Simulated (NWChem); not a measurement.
## Atomisation of trans-dichloroethylene (C$_{2}$H$_{2}$Cl$_{2}$)

```xyz
6

Cl    -2.1352    -0.3536     0.0000
C     -0.5617     0.3701     0.0000
C      0.5617    -0.3701     0.0000
Cl     2.1352     0.3536     0.0000
H     -0.5553     1.4705     0.0000
H      0.5553    -1.4705     0.0000
```
Charge 0, spin multiplicity 1.

Everything below was run with NWChem. The geometry was optimised at PBE/def2-SVP, a minimum by its harmonic frequencies.

Basis set: def2-TZVP. The atomisation energy is electronic alone: no zero-point, thermal, spin-orbit or counterpoise terms. No value is extrapolated to the basis-set limit. Free atoms are single determinants with multiplicities Cl 2, C 3, H 2. Correlated methods freeze the same cores in atoms and molecule, 12 orbitals in all.

```
method                        atomisation energy (kcal/mol)  relative cost
----------------------------  -----------------------------  -------------
PBE                                                   540.4        under 3
HF                                                    363.5        under 3
LC-wPBE (omega 0.3 per bohr)                          526.7             10
BP86                                                  538.2        under 3
BHandHLYP                                             491.6        under 3
B3LYP                                                 512.1              1
PBE0                                                  525.6        under 3
MP2                                                   516.5        under 3
```

The values span 177.0 kcal/mol, from HF (lowest) to PBE (highest). The cost column gives rough processor time relative to B3LYP; each entry includes its own SCF. Costs are the molecule's.

B3LYP has NWChem's definition, with VWN1-RPA local correlation. GW and range-separated runs recompute their integrals, the others keep them in memory, which bears on the times. The stability of the SCF solutions was not checked. Open-shell Hartree-Fock references start from PBE0 orbitals; any time given for them includes that run.
